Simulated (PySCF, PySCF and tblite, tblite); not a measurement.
# C₃H₄Br₂O₂: a path driven as rotation about a bond, and NMR exchange

Aim: the barrier and rate of rotation about a bond in C₃H₄Br₂O₂ (`O=C(O)CC(Br)Br`), and what it does to NMR lines.

Programs: PySCF 2.14.0 with density-fitted response routines of our own, and tblite 0.8.0. All values are computed, except where a source is named. Atoms count from 0 throughout.

## Step 1: The starting structure

11 atoms, charge 0, multiplicity 1; geometry from: force field or distance geometry start.

Bonds of the start (Å): C1–C3 1.49, C1–O2 1.36, C3–C4 1.52, C3–H8 1.09, C3–H9 1.11, C4–Br5 1.96, C4–Br6 1.95, C4–H10 1.10, O0–C1 1.21, O2–H7 0.98.

## Step 2: GFN2-xTB relaxation, start minimum

What the job is given:

```
{"job": {"xc": "GFN2-xTB", "basis": "xTB", "kind": "relax"}, "charge": 0, "multiplicity": 1}
O      1.301500     1.401200    -0.179100
C      1.079500     0.211400    -0.277600
O      2.107100    -0.658800    -0.469300
C     -0.248500    -0.471900    -0.241500
C     -1.252500     0.346900     0.550900
Br    -3.060700    -0.303300     0.150000
Br    -0.889600     0.249000     2.459300
H      2.908800    -0.089800    -0.487600
H     -0.554800    -0.612700    -1.274900
H     -0.136000    -1.476600     0.215600
H     -1.249400     1.407200     0.275000
```

Run with:

```sh
$ OMP_NUM_THREADS=1 python ens_run.py task.json out
```

This one command runs the whole study; its stages follow in the order run.

Log:

```text
step      E/eV     max force
  0    -673.75934    1.686
  1    -673.79993    1.324
  2    -673.81249    0.769
  3    -673.82067    0.342
  4    -673.83080    0.256
  5    -673.83831    0.256
  6    -673.84211    0.175
  7    -673.84412    0.117
  8    -673.84500    0.090
  9    -673.84538    0.056
 10    -673.84564    0.050
 11    -673.84594    0.054
 12    -673.84622    0.062
 13    -673.84637    0.038
 14    -673.84645    0.033
 15    -673.84651    0.024
 16    -673.84657    0.026
 17    -673.84662    0.018
 18    -673.84666    0.020
 19    -673.84670    0.020
 20    -673.84676    0.031
 21    -673.84684    0.032
 22    -673.84695    0.037
 23    -673.84708    0.036
 24    -673.84722    0.037
 25    -673.84733    0.037
 26    -673.84740    0.025
 27    -673.84746    0.025
 28    -673.84752    0.027
 29    -673.84759    0.031
 30    -673.84764    0.023
 31    -673.84768    0.016
 32    -673.84770    0.012
 33    -673.84773    0.021
 34    -673.84777    0.023
 35    -673.84780    0.015
 36    -673.84783    0.016
 37    -673.84787    0.024
 38    -673.84792    0.032
 39    -673.84798    0.027
 40    -673.84803    0.018
 41    -673.84807    0.013
 42    -673.84809    0.013
 43    -673.84810    0.009
 44    -673.84811    0.009
 45    -673.84812    0.013
 46    -673.84813    0.019
 47    -673.84815    0.016
 48    -673.84815    0.007
 49    -673.84815    0.003
 50    -673.84816    0.003
 51    -673.84816    0.005
 52    -673.84816    0.004
 53    -673.84816    0.002
```

Relaxing gained 0.089 eV and moved the atoms by 0.06 Å on average (rms).

## Step 3: Relaxed scan, rotation

What the job is given:

```
{"job": {"xc": "GFN2-xTB", "basis": "xTB", "coordinate": [["t", [0, 1, 2, 7], 0.5], ["t", [3, 1, 2, 7], 0.5]], "kind": "drive"}, "charge": 0, "multiplicity": 1}
O      1.251103     1.408152    -0.096789
C      1.099608     0.228930    -0.250972
O      2.093160    -0.627507    -0.465294
C     -0.247834    -0.473965    -0.252506
C     -1.263048     0.338832     0.521437
Br    -3.064348    -0.345260     0.230724
Br    -0.854971     0.310529     2.429909
H      2.951377    -0.173497    -0.475177
H     -0.568265    -0.570462    -1.295520
H     -0.132651    -1.479369     0.157908
H     -1.258706     1.386289     0.217191
```

Log:

```text
point  coordinate     E/eV
  0    104.200     -673.81444
  1    118.700     -673.72177
  2    133.600     -673.59001
  3    148.600     -673.44864
  4    164.000     -673.33166
  5    179.600     -673.26894
  6    195.100     -673.27416
  7    210.400     -673.33079
  8    225.500     -673.40776
  9    240.300     -673.47844
 10    255.000     -673.52435
 11    269.700     -673.53624
```

The highest point is number 5, 12.6 kcal/mol above the first.

## Step 4: Nudged elastic band, leg 1

The job, as its differences from that of step 3:

```diff
@@ -1,2 +1,2 @@
-{"job": {"xc": "GFN2-xTB", "basis": "xTB", "coordinate": [["t", [0, 1, 2, 7], 0.5], ["t", [3, 1, 2, 7], 0.5]], "kind": "drive"}, "charge": 0, "multiplicity": 1}
+{"job": {"xc": "GFN2-xTB", "basis": "xTB", "kind": "neb"}, "charge": 0, "multiplicity": 1}
 O      1.251103     1.408152    -0.096789
```

Log:

```text
image   E - E0 / eV
  0       0.0000
  1       0.1374
  2       0.4586
  3       0.5850
  4       0.4206
  5       0.3115
  6       0.3057
```

The highest point is number 3, 13.5 kcal/mol above the first.

## Step 5: Saddle search, leg 1

What the job is given:

```
{"job": {"xc": "GFN2-xTB", "basis": "xTB", "kind": "saddle"}, "charge": 0, "multiplicity": 1}
O      1.139793     1.567323    -0.191494
C      1.095778     0.396355    -0.408213
O      2.163099    -0.309189    -0.865701
C     -0.183101    -0.429266    -0.316324
C     -1.240679     0.325142     0.461347
Br    -3.010064    -0.454478     0.198485
Br    -0.803046     0.331022     2.365574
H      2.637330    -0.786927    -0.179139
H     -0.521801    -0.601832    -1.343976
H      0.020141    -1.407327     0.127622
H     -1.297450     1.369177     0.151820
```

Log:

```text
step      E/eV     max force
  0    -673.26317   0.0245
  1    -673.26514   0.0484
  2    -673.26527   0.0049
  3    -673.26529   0.0062
  4    -673.26530   0.0020
lowest wavenumbers (cm-1): -587.5 29.6 55.2 117.4 146.4 210.3
```

Point group C1; 1 imaginary mode, 588i cm⁻¹, carried by H7, O2. Steps downhill from it reached both ends.

## Step 6: Shieldings, start: B3LYP/pcSseg-1

What the job is given:

```
{"job": {"kind": "nmr", "xc": "B3LYP", "basis": "pcSseg-1", "pop": false}, "charge": 0, "multiplicity": 1}
O      1.251103     1.408152    -0.096789
C      1.099608     0.228930    -0.250972
O      2.093160    -0.627507    -0.465294
C     -0.247834    -0.473965    -0.252506
C     -1.263048     0.338832     0.521437
Br    -3.064348    -0.345260     0.230724
Br    -0.854971     0.310529     2.429909
H      2.951377    -0.173497    -0.475177
H     -0.568265    -0.570462    -1.295520
H     -0.132651    -1.479369     0.157908
H     -1.258706     1.386289     0.217191
```

Log:

```text
coarse grid: 50456 points
cycle   1  E = -5414.7935039641  dE = -1.328e+00  |g| = 1.408e+00  |ddm| = 3.245e+00
cycle   2  E = -5414.3151432793  dE =  4.784e-01  |g| = 1.937e+00  |ddm| = 2.095e+00
cycle   3  E = -5414.9287339601  dE = -6.136e-01  |g| = 6.149e-01  |ddm| = 1.797e+00
cycle   4  E = -5414.9888231720  dE = -6.009e-02  |g| = 2.049e-01  |ddm| = 4.600e-01
cycle   5  E = -5414.9950585994  dE = -6.235e-03  |g| = 6.193e-02  |ddm| = 1.365e-01
cycle   6  E = -5414.9956287992  dE = -5.702e-04  |g| = 1.647e-02  |ddm| = 4.646e-02
cycle   7  E = -5414.9956789551  dE = -5.016e-05  |g| = 6.034e-03  |ddm| = 1.957e-02
cycle   8  E = -5414.9956878614  dE = -8.906e-06  |g| = 1.518e-03  |ddm| = 5.659e-03
final grid: 103680 points
cycle   9  E = -5414.9957130496  dE =  9.202e-07  |g| = 2.609e-03  |ddm| = 3.203e-03
cycle  10  E = -5414.9957092063  dE =  3.843e-06  |g| = 5.074e-03  |ddm| = 5.306e-03
cycle  11  E = -5414.9957144593  dE = -5.253e-06  |g| = 5.986e-04  |ddm| = 3.571e-03
cycle  12  E = -5414.9957145271  dE = -6.776e-08  |g| = 7.887e-05  |ddm| = 4.247e-04
cycle  13  E = -5414.9957145284  dE = -1.300e-09  |g| = 1.067e-05  |ddm| = 7.144e-05
cycle  14  E = -5414.9957145284  dE = -2.638e-11  |g| = 6.068e-06  |ddm| = 1.283e-05
converged SCF energy = -5414.9957145284

GIAO shielding tensors (ppm)
atom      isotropic    diamagn.    paramagn.     s11        s22        s33       span
  0 O     -100.217     403.070    -503.286   -356.202   -227.944    283.495    639.697
  1 C        7.485     248.287    -240.802    -97.313     49.054     70.715    168.028
  2 O      122.397     390.243    -267.846    -28.415    144.736    250.869    279.284
  3 C      127.119     247.858    -120.738    101.203    119.042    161.113     59.910
  4 C       98.042     241.066    -143.024     47.770    116.186    130.169     82.398
  5 Br    1792.430    3120.240   -1327.810    917.547   1568.871   2890.871   1973.324
  6 Br    1745.056    3121.064   -1376.009    990.922   1367.823   2876.422   1885.499
  7 H       25.540      29.209      -3.669     19.466     22.488     34.666     15.199
  8 H       28.556      28.529       0.026     23.219     28.721     33.727     10.508
  9 H       28.309      28.966      -0.657     25.106     27.556     32.264      7.158
 10 H       25.224      27.872      -2.647     19.464     26.069     30.140     10.676
```

Run time: 75 s. Hardware: 1 thread of Intel Xeon at 2.50GHz, shared host; peak memory 0.79 GiB.

Key values: HOMO -7.69 eV, LUMO -1.28 eV; dipole 2.42 D.

## Step 7: Shieldings, saddle of leg 1: B3LYP/pcSseg-1

What the job is given:

```
{"job": {"kind": "nmr", "xc": "B3LYP", "basis": "pcSseg-1", "pop": false}, "charge": 0, "multiplicity": 1}
O      1.154798     1.570942    -0.225711
C      1.099737     0.396092    -0.414603
O      2.171181    -0.340686    -0.810562
C     -0.193046    -0.409789    -0.350048
C     -1.240118     0.323716     0.459273
Br    -2.992173    -0.512741     0.260126
Br    -0.737903     0.346719     2.348040
H      2.615206    -0.796935    -0.089702
H     -0.538355    -0.535881    -1.382613
H     -0.000905    -1.406270     0.055625
H     -1.338422     1.364834     0.150175
```

Log:

```text
coarse grid: 50456 points
cycle   1  E = -5414.7563445672  dE = -1.330e+00  |g| = 1.435e+00  |ddm| = 3.230e+00
cycle   2  E = -5414.1866830377  dE =  5.697e-01  |g| = 2.070e+00  |ddm| = 2.213e+00
cycle   3  E = -5414.9102429009  dE = -7.236e-01  |g| = 6.043e-01  |ddm| = 1.904e+00
cycle   4  E = -5414.9689257377  dE = -5.868e-02  |g| = 1.949e-01  |ddm| = 4.442e-01
cycle   5  E = -5414.9744860040  dE = -5.560e-03  |g| = 6.167e-02  |ddm| = 1.495e-01
cycle   6  E = -5414.9750531966  dE = -5.672e-04  |g| = 1.613e-02  |ddm| = 4.830e-02
cycle   7  E = -5414.9750981751  dE = -4.498e-05  |g| = 6.025e-03  |ddm| = 1.889e-02
cycle   8  E = -5414.9751071166  dE = -8.941e-06  |g| = 1.664e-03  |ddm| = 5.852e-03
final grid: 103680 points
cycle   9  E = -5414.9750707744  dE =  1.261e-06  |g| = 2.991e-03  |ddm| = 3.447e-03
cycle  10  E = -5414.9750654117  dE =  5.363e-06  |g| = 5.968e-03  |ddm| = 6.027e-03
cycle  11  E = -5414.9750726198  dE = -7.208e-06  |g| = 5.896e-04  |ddm| = 4.060e-03
cycle  12  E = -5414.9750726859  dE = -6.604e-08  |g| = 7.953e-05  |ddm| = 4.169e-04
cycle  13  E = -5414.9750726872  dE = -1.369e-09  |g| = 1.042e-05  |ddm| = 7.425e-05
cycle  14  E = -5414.9750726872  dE = -1.728e-11  |g| = 6.224e-06  |ddm| = 1.350e-05
converged SCF energy = -5414.9750726872

GIAO shielding tensors (ppm)
atom      isotropic    diamagn.    paramagn.     s11        s22        s33       span
  0 O     -201.845     402.235    -604.081   -555.681   -340.324    290.469    846.149
  1 C        2.391     247.717    -245.327   -109.634     55.064     61.742    171.377
  2 O      165.942     391.439    -225.497     62.526    184.169    251.131    188.605
  3 C      121.056     249.185    -128.129     94.354    108.939    159.876     65.522
  4 C       97.645     241.986    -144.341     46.979    115.794    130.162     83.184
  5 Br    1790.350    3120.576   -1330.226    926.161   1555.680   2889.209   1963.049
  6 Br    1743.225    3121.758   -1378.533    988.458   1361.449   2879.769   1891.310
  7 H       28.182      30.626      -2.445     22.347     24.926     37.273     14.926
  8 H       28.283      28.659      -0.376     23.340     28.300     33.209      9.870
  9 H       28.482      29.964      -1.482     25.440     27.272     32.732      7.292
 10 H       25.236      28.195      -2.960     19.419     26.158     30.130     10.711
```

Wall time 98 s (1 thread of Intel Xeon at 2.50GHz, shared host); peak memory 0.9 GiB.

In short: HOMO -7.78 eV, LUMO -1.43 eV; dipole 2.39 D.

Orbitals, density, ELF and potential are computed afterwards from the orbital file.

Frontier orbitals at B3LYP/pcSseg-1, with the share of their density that lies nearest to each atom:

```tsv
orbital	energy (eV)	lies on
HOMO	-7.78	Br5, Br6 about 48 % each
LUMO	-1.43	C4 24 %; Br5, Br6 about 23 % each; C1 10 %
```

ELF in a plane through or near 4 of the atoms.

Ten even steps from '0' (0.00) to '9' (0.94):
```
0000000000000000000000000000
0000000000000000000000000000
0000000000000000010000000000
0000000000000000222100000000
0000000012331000222100000000
0000000024554000111100000000
0000000002564100121000000000
0000012101685001575200110000
0000036755425214325414664100
0000148988539769277768986400
0000148528669539738855997510
0000037878447485757546497510
0000026898204545216467285300
0000013776103775017833563100
0000001231001442017998741000
0000000000000110016787410000
0000000000000000002454200000
0000000000000000000010000000
0000000000000000000000000000
0000000000000000000000000000
```
The map spans 11.0 Å across and 8.2 Å up, centred on the molecule. Atoms in the plane (x, y in Å): O2 (-2.3, -0.3), C3 (0.1, -0.6), C4 (1.3, 0.3), Br5 (2.9, -0.9).

log10 of the density (e/Å³) in the same plane.

Ten even steps from ' ' (-4.0) to '@' (2.3):
```
                                                        
                              ..........                
                  ............::::::::::..              
              ..::::------::::----------::..            
              ::----======------====------::..          
            ..::--==++++================--::..          
          ::::--====++++++======++++====----::::..      
        ::--======++++**++====++++**++++==------::..    
      ..::==++++**********++++++******++========--::..  
      ..--==**####**************##%%****++++++====--::..
      ..--==**##%%##**************************++==--::..
      ..--==**######++++**%%@@****++****##%%**++====::..
      ..::==++****++++++++******++++++**%%@@**++====::..
        ::--============++++++++====++****##**++==--::..
          ::::----------========--====++++++++==----::..
            ....::::::::------------==========----::..  
                    ....::::::::::::----------::::..    
                        ............::::::::::....      
                                      ........          
                                                        
```
The map spans 11.0 Å across and 8.2 Å up, centred on the molecule. Atoms in the plane (x, y in Å): O2 (-2.3, -0.3), C3 (0.1, -0.6), C4 (1.3, 0.3), Br5 (2.9, -0.9).

On the surface of density 0.002 e/bohr³ the electrostatic potential runs from -1.39 V near O0 to 2.79 V near H7.

## Step 8: Shieldings, end: B3LYP/pcSseg-1

What the job is given:

```
{"job": {"kind": "nmr", "xc": "B3LYP", "basis": "pcSseg-1", "pop": false}, "charge": 0, "multiplicity": 1}
O      1.126801     1.652332    -0.087736
C      1.154918     0.470379    -0.251171
O      2.284719    -0.174711    -0.551147
C     -0.093393    -0.413394    -0.174949
C     -1.223089     0.338682     0.499230
Br    -2.923646    -0.581326     0.227016
Br    -0.876364     0.524752     2.411224
H      2.181755    -1.130751    -0.649356
H     -0.385878    -0.667005    -1.200732
H      0.121102    -1.342335     0.361953
H     -1.329795     1.347652     0.099237
```

Log:

```text
coarse grid: 50456 points
cycle   1  E = -5414.7694428922  dE = -1.318e+00  |g| = 1.427e+00  |ddm| = 3.231e+00
cycle   2  E = -5414.1590051316  dE =  6.104e-01  |g| = 2.104e+00  |ddm| = 2.466e+00
cycle   3  E = -5414.9165865734  dE = -7.576e-01  |g| = 6.259e-01  |ddm| = 2.164e+00
cycle   4  E = -5414.9786200434  dE = -6.203e-02  |g| = 2.088e-01  |ddm| = 4.675e-01
cycle   5  E = -5414.9848339807  dE = -6.214e-03  |g| = 7.291e-02  |ddm| = 1.559e-01
cycle   6  E = -5414.9856556454  dE = -8.217e-04  |g| = 1.794e-02  |ddm| = 5.630e-02
cycle   7  E = -5414.9857135117  dE = -5.787e-05  |g| = 6.782e-03  |ddm| = 2.133e-02
cycle   8  E = -5414.9857247595  dE = -1.125e-05  |g| = 1.841e-03  |ddm| = 6.564e-03
cycle   9  E = -5414.9857255323  dE = -7.728e-07  |g| = 3.374e-04  |ddm| = 1.614e-03
final grid: 103680 points
cycle  10  E = -5414.9856749297  dE =  1.357e-08  |g| = 5.551e-04  |ddm| = 1.200e-03
cycle  11  E = -5414.9856747730  dE =  1.567e-07  |g| = 1.087e-03  |ddm| = 1.056e-03
cycle  12  E = -5414.9856749833  dE = -2.103e-07  |g| = 1.309e-04  |ddm| = 7.276e-04
cycle  13  E = -5414.9856749868  dE = -3.472e-09  |g| = 1.042e-05  |ddm| = 1.011e-04
cycle  14  E = -5414.9856749868  dE = -1.819e-11  |g| = 3.853e-06  |ddm| = 1.019e-05
converged SCF energy = -5414.9856749868

GIAO shielding tensors (ppm)
atom      isotropic    diamagn.    paramagn.     s11        s22        s33       span
  0 O     -116.637     401.676    -518.313   -442.017   -215.460    307.565    749.582
  1 C       11.823     248.401    -236.578    -90.495     56.996     68.969    159.464
  2 O      116.685     389.588    -272.902    -57.441    171.950    235.548    292.989
  3 C      124.474     252.215    -127.741     96.664    114.040    162.718     66.054
  4 C       97.924     241.011    -143.087     47.209    116.171    130.393     83.185
  5 Br    1793.785    3120.843   -1327.058    909.259   1575.284   2896.812   1987.553
  6 Br    1718.949    3121.191   -1402.242    957.591   1324.046   2875.211   1917.620
  7 H       25.687      31.648      -5.961     21.223     24.736     31.102      9.879
  8 H       28.626      30.201      -1.575     23.360     28.805     33.713     10.353
  9 H       28.854      30.926      -2.072     25.907     27.769     32.884      6.977
 10 H       25.224      28.097      -2.873     19.466     26.094     30.111     10.645
```

It took 74 s on 1 thread of Intel Xeon at 2.50GHz, shared host; peak memory 0.92 GiB.

In short: HOMO -7.75 eV, LUMO -1.36 eV; dipole 3.78 D.

## Step 9: Kinetics and line shapes

What the job is given:

```
{"job": {"smiles": "O=C(O)CC(Br)Br", "charge": 0, "mult": 1, "motion": "rotation", "what": "ester", "atoms": [1, 2], "drives": [{"terms": [["t", [0, 1, 2, 7], 0.5], ["t", [3, 1, 2, 7], 0.5]], "by": 180, "n": 12}], "study": "path", "level": {"kind": "nmr", "xc": "B3LYP", "basis": "pcSseg-1"}, "fields": [300, 360, 900], "first": 5, "seed": 263, "kind": "path"}, "charge": 0, "multiplicity": 1}
O      1.251103     1.408152    -0.096789
C      1.099608     0.228930    -0.250972
O      2.093160    -0.627507    -0.465294
C     -0.247834    -0.473965    -0.252506
C     -1.263048     0.338832     0.521437
Br    -3.064348    -0.345260     0.230724
Br    -0.854971     0.310529     2.429909
H      2.951377    -0.173497    -0.475177
H     -0.568265    -0.570462    -1.295520
H     -0.132651    -1.479369     0.157908
H     -1.258706     1.386289     0.217191
```

Log:

```text
stationary points (kcal/mol above the start)
  n  kind          group   xTB      DFT    lowest mode
  0  minimum      C1       0.00     0.00      31.1
  1  saddle       C1      13.44    12.88    -587.5
  2  minimum      C1       7.05     6.17      34.8

GFN2-xTB energies: T/K, barrier G, reaction G (kcal/mol), k forward, k back (1/s)
 150.00    12.24     6.81   4.53e-06   3.81e+04
 200.00    12.25     6.82      0.173   4.85e+06
 250.00    12.25     6.81        102   9.17e+07
 298.15    12.26     6.81   6.39e+03   6.23e+08
 350.00    12.28     6.80   1.57e+05   2.75e+09
 400.00    12.30     6.78   1.59e+06   8.06e+09
 500.00    12.36     6.75   4.12e+07   3.67e+10

B3LYP/pcSseg-1 + D3(BJ) energies: T/K, barrier G, reaction G (kcal/mol), k forward, k back (1/s)
 150.00    11.69     5.93   2.95e-05    1.3e+04
 200.00    11.69     5.94      0.707   2.16e+06
 250.00    11.69     5.93        313   4.81e+07
 298.15    11.70     5.93   1.64e+04   3.63e+08
 350.00    11.72     5.92   3.51e+05   1.73e+09
 400.00    11.74     5.90   3.21e+06   5.38e+09
 500.00    11.80     5.87   7.23e+07   2.66e+10
```

Barriers by level (kcal/mol; entropies in cal/(mol K)). Zero-point and thermal terms come from xTB in every row. ΔG‡ leaves symmetry out; the rate counts one path; effective ΔG‡, where given, is the barrier that would give that rate by Eyring's equation alone:

```tsv
level	ΔE‡	with zero-point	ΔH‡	ΔS‡	ΔG‡ (298 K)	ΔE of reaction	k at 298 K (1/s)	effective ΔG‡
GFN2-xTB	13.44	12.25	12.17	-0.3	12.26	7.05	6.4e+03	12.26
B3LYP/pcSseg-1 + D3(BJ)	12.88	11.69	11.62	-0.3	11.70	6.17	1.6e+04	11.70
```

Sites that the driver pairs across this motion, and where their lines would merge (no couplings; faster rotations or exchange between molecules can average them sooner):

```tsv
nucleus	sites: shielding (ppm)	proton frequency (MHz)	spread (Hz)	coalescence (K)	lines at 298 K
17O	O0: -100.2; O0 (end): -116.6	900	2004	not given	–
13C	C1: 7.5; C1 (end): 11.8	900	982	not given	–
17O	O2: 122.4; O2 (end): 116.7	900	697	not given	–
13C	C3: 127.1; C3 (end): 124.5	900	599	not given	–
1H	H9: 28.31; H9 (end): 28.85	900	490	not given	–
1H	H7: 25.54; H7 (end): 25.69	900	133	not given	–
1H	H8: 28.56; H8 (end): 28.63	900	63	not given	–
```

A dash: the driver gave no coalescence for this row (it judged the minor form too scarce).

Rows that set an atom against itself at the end compare its shielding in the two forms.

Lines of quadrupolar nuclei are broad, so their coalescence could hardly be seen.

## Step 10: Results

```
                         quantity                               value
barrier (B3LYP/pcSseg-1 + D3(BJ))  ΔE‡ 12.9, ΔG‡(298 K) 11.7 kcal/mol
               barrier (GFN2-xTB)                   ΔE‡ 13.4 kcal/mol
                    rate at 298 K                         1.6e+04 s⁻¹
                  end of the path         6.2 kcal/mol from the start
```

DFT puts the top 12.9 kcal/mol above the start (xTB: 13.4); the rate from the DFT barrier is 1.6e+04 s⁻¹ at 298 K. An error of 1.4 kcal/mol changes that rate tenfold.
